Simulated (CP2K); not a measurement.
**C9H20O (1-nonanol): AM1**

Aim: the vertical ionisation energy of C9H20O (1-nonanol) at AM1, from 2 runs. 

Program for the calculation: CP2K 2026.2.

4 further runs of the same task are left out: 1 that didn't finish, 3 set aside as unsound or not needed.

**1. The structure to begin with**

The species is C9H20O (30 atoms), meant as a singlet with charge 0. SMILES: `CCCCCCCCCO`. Geometry: relaxed at GFN2-xTB. This is one conformer, not always the lowest.

Some bond lengths: C1–C2 1.524 Å, C2–C3 1.529 Å, C3–C4 1.528 Å, C4–C5 1.529 Å, C5–C6 1.527 Å, C6–C7 1.527 Å, C7–C8 1.528 Å, C8–C9 1.531 Å, C9–O10 1.407 Å, C1–H11 1.088 Å, C1–H12 1.088 Å, C1–H13 1.087 Å, C2–H14 1.093 Å, C2–H15 1.093 Å, C3–H16 1.091 Å, C3–H17 1.093 Å. Some angles: C1–C2–C3 113.1°, C2–C3–C4 113.1°, C3–C4–C5 113.1°, C4–C5–C6 113.3°, C5–C6–C7 111.8°, C6–C7–C8 111.8°, C7–C8–C9 112.7°, C8–C9–O10 113.5°, C1–C2–H14 108.8°, C1–C2–H15 109.4°.

**2. A single-point energy at AM1**

The input, molecule.xyz:

```xyz
30

C     -3.532400    -1.284240    -2.225400
C     -3.676660    -0.229410    -1.134530
C     -2.372390     0.037380    -0.382600
C     -1.304980     0.702460    -1.249970
C     -0.083830     1.159380    -0.451540
C      0.720830     0.001310     0.135010
C      1.995660     0.486810     0.821240
C      2.781430    -0.667860     1.441970
C      4.118620    -0.219580     2.038080
O      3.980790     0.596120     3.176230
H     -4.499370    -1.496840    -2.675710
H     -3.137720    -2.208870    -1.809560
H     -2.861450    -0.944990    -3.010040
H     -4.428610    -0.566330    -0.416720
H     -4.037280     0.702540    -1.576150
H     -1.993560    -0.908080     0.009090
H     -2.586790     0.689070     0.468360
H     -0.978640     0.012130    -2.029530
H     -1.746090     1.574030    -1.740430
H      0.567110     1.739970    -1.110720
H     -0.407530     1.820630     0.356250
H      0.985230    -0.695460    -0.663900
H      0.113170    -0.539420     0.861890
H      2.625530     1.001930     0.090470
H      1.721290     1.208850     1.595370
H      2.984780    -1.419870     0.677320
H      2.185780    -1.135560     2.228190
H      4.709950     0.296910     1.266740
H      4.684100    -1.090790     2.377580
H      3.473060     1.377810     2.933050
```

The input, gas.inp:

```
&GLOBAL
    PROJECT_NAME gas
    RUN_TYPE ENERGY
    PRINT_LEVEL MEDIUM
&END GLOBAL

&FORCE_EVAL
    METHOD QUICKSTEP
    &DFT
        &QS
            METHOD AM1
            EPS_DEFAULT 1.0E-10
            &SE
                &COULOMB
                    CUTOFF [angstrom] 50
                    RC_RANGE [angstrom] 0
                &END COULOMB
                &EXCHANGE
                    CUTOFF [angstrom] 50
                    RC_RANGE [angstrom] 0
                &END EXCHANGE
            &END SE
        &END QS
        &POISSON
            PERIODIC NONE
            POISSON_SOLVER ANALYTIC
        &END POISSON
        &SCF
            SCF_GUESS ATOMIC
            EPS_SCF 1.0E-06
            MAX_SCF 100
            ADDED_MOS 4
            &DIAGONALIZATION
                ALGORITHM STANDARD
            &END DIAGONALIZATION
            &MIXING
                METHOD DIRECT_P_MIXING
                ALPHA 0.4
            &END MIXING
        &END SCF
        &PRINT
            &MOMENTS
                PERIODIC F
                REFERENCE COM
                MAX_MOMENT 1
            &END MOMENTS
            &MO ON
                ENERGIES T
                OCCUPATION_NUMBERS T
                NDIGITS 6
                &EACH
                    QS_SCF 0
                &END EACH
                ADD_LAST NUMERIC
            &END MO
            &HIRSHFELD OFF
            &END HIRSHFELD
        &END PRINT
    &END DFT
    &SUBSYS
        &CELL
            ABC 19.2 14 16.2
            PERIODIC NONE
        &END CELL
        &TOPOLOGY
            COORD_FILE_NAME molecule.xyz
            COORD_FILE_FORMAT XYZ
            &CENTER_COORDINATES
            &END CENTER_COORDINATES
        &END TOPOLOGY
    &END SUBSYS
&END FORCE_EVAL
```

The run is started by

```bash
$ OMP_NUM_THREADS=1 cp2k.psmp -i gas.inp -o gas.out
```

The log of the run:

```text
CP2K| version string:                                       CP2K version 2026.2
[...]
 GLOBAL| Method name                                                        CP2K
[...]
 GLOBAL| Run type                                                         ENERGY
[...]
                             - Atoms:                                         30
[...]
                             - Spherical basis functions:                     60
[...]
 Number of electrons:                                                         62
[...]
     1 P_Mix/Diag. 0.40E+00    0.0     0.76863183       -45.1532206542 -4.52E+01
[...]
    15 DIIS/Diag.  0.25E-06    0.0     0.00000043       -64.3223893239 -3.99E-11
  *** SCF run converged in    15 steps ***
  Core-core repulsion energy [eV]:                           7519.69944007148024
  Core Hamiltonian energy [eV]:                             -2689.52893508859506
  Two-electron integral energy [eV]:                       -13160.94346289491114
  Electronic energy [eV]:                                   -9270.00066653605063
  Total energy [eV]:                                        -1750.30122646457062
  Atomic reference energy [eV]:                              1745.83447675825914
  Heat of formation [kcal/mol]:                              -103.00570341663777
[...]
 SE_DIPOLE| Moment [Debye]          0.71964857      -0.11028844       1.56522895
 SE_DIPOLE| Derivative [a.u.]       0.00000000       0.00000000       0.00000000
 ENERGY| Total FORCE_EVAL ( QS ) energy [hartree]            -64.322389323939291
[...]
```

It took 0.24 s on 1 thread of Arm Neoverse V2, shared host.

**3. The doublet cation at the same level**

molecule.xyz is that of step 2.

The input, job.inp:

```
&GLOBAL
   PROJECT job
   RUN_TYPE ENERGY
   PRINT_LEVEL MEDIUM
&END GLOBAL
&FORCE_EVAL
   METHOD Quickstep
   &DFT
      CHARGE 1
      MULTIPLICITY 2
      SPIN_POLARIZED T
      &QS
         METHOD AM1
         EPS_DEFAULT 1.0E-10
         &SE
            &COULOMB
               CUTOFF [angstrom] 50
               RC_RANGE [angstrom] 0
            &END COULOMB
            &EXCHANGE
               CUTOFF [angstrom] 50
               RC_RANGE [angstrom] 0
            &END EXCHANGE
         &END SE
      &END QS
      &POISSON
         PERIODIC NONE
         POISSON_SOLVER ANALYTIC
      &END POISSON
      &SCF
         SCF_GUESS ATOMIC
         EPS_SCF 1.0E-06
         MAX_SCF 40
         &OT ON
            MINIMIZER DIIS
            PRECONDITIONER FULL_ALL
         &END OT
         &OUTER_SCF
            EPS_SCF 1.0E-06
            MAX_SCF 5
         &END OUTER_SCF
      &END SCF
      &PRINT
         &MOMENTS
            PERIODIC F
            REFERENCE COM
            MAX_MOMENT 1
         &END MOMENTS
         &MO_CUBES
            NLUMO 5
            NHOMO -1
            WRITE_CUBE F
         &END MO_CUBES
         &HIRSHFELD OFF
         &END HIRSHFELD
      &END PRINT
   &END DFT
   &SUBSYS
      &CELL
         ABC [angstrom] 19.2 14 16.2
         PERIODIC NONE
      &END CELL
      &TOPOLOGY
         COORD_FILE_NAME molecule.xyz
         COORD_FILE_FORMAT XYZ
         &CENTER_COORDINATES
         &END CENTER_COORDINATES
      &END TOPOLOGY
   &END SUBSYS
&END FORCE_EVAL
```

The run is started by

```bash
$ OMP_NUM_THREADS=1 cp2k.psmp -i job.inp -o job.out
```

The log of the run:

```text
CP2K| version string:                                       CP2K version 2026.2
[...]
 GLOBAL| Method name                                                        CP2K
[...]
 GLOBAL| Run type                                                         ENERGY
[...]
                             - Atoms:                                         30
[...]
                             - Spherical basis functions:                     60
[...]
 Number of electrons:                                                         31
[...]
     1 OT DIIS     0.15E+00    0.0     0.15371368       -46.2605119505 -4.63E+01
[...]
    19 OT DIIS     0.15E+00    0.0     0.00000045       -63.9398282559 -3.83E-09
  *** SCF run converged in    19 steps ***
  Core-core repulsion energy [eV]:                           7519.69944007148024
  Core Hamiltonian energy [eV]:                             -2651.25917740124078
  Two-electron integral energy [eV]:                       -13216.66294612840284
  Electronic energy [eV]:                                   -9259.59065046544129
  Total energy [eV]:                                        -1739.89121039396173
  Atomic reference energy [eV]:                              1745.83447675825914
  Heat of formation [kcal/mol]:                               137.05498913044090
[...]
 SE_DIPOLE| Moment [Debye]        -14.65583200      -0.94748709      -7.67204810
 SE_DIPOLE| Derivative [a.u.]       0.00000000       0.00000000       0.00000000
 *** WARNING in qs_scf_post_se.F:140 :: Printing of MO cube files not ***
 *** implemented for Semi-Empirical method.                           ***
 ENERGY| Total FORCE_EVAL ( QS ) energy [hartree]            -63.939828255914051
[...]
```

Wall time 1.2 s (1 thread of Arm Neoverse V2, shared host).

**4. What came out**

Level: AM1.

```
                                          quantity            value
                      singlet C9H20O: total energy     -64.32239 Eh
                     singlet C9H20O: dipole moment           1.73 D
                       singlet C9H20O: HOMO energy        -10.96 eV
                       singlet C9H20O: LUMO energy          3.44 eV
                     singlet C9H20O: HOMO–LUMO gap         14.40 eV
                 singlet C9H20O: heat of formation  -103.0 kcal/mol
                      doublet cation: total energy     -63.93983 Eh
                 doublet cation: heat of formation   137.1 kcal/mol
vertical ionisation energy (to the doublet cation)        10.410 eV
```

What this shows: The vertical ionisation energy comes to 10.41 eV (240 kcal/mol).
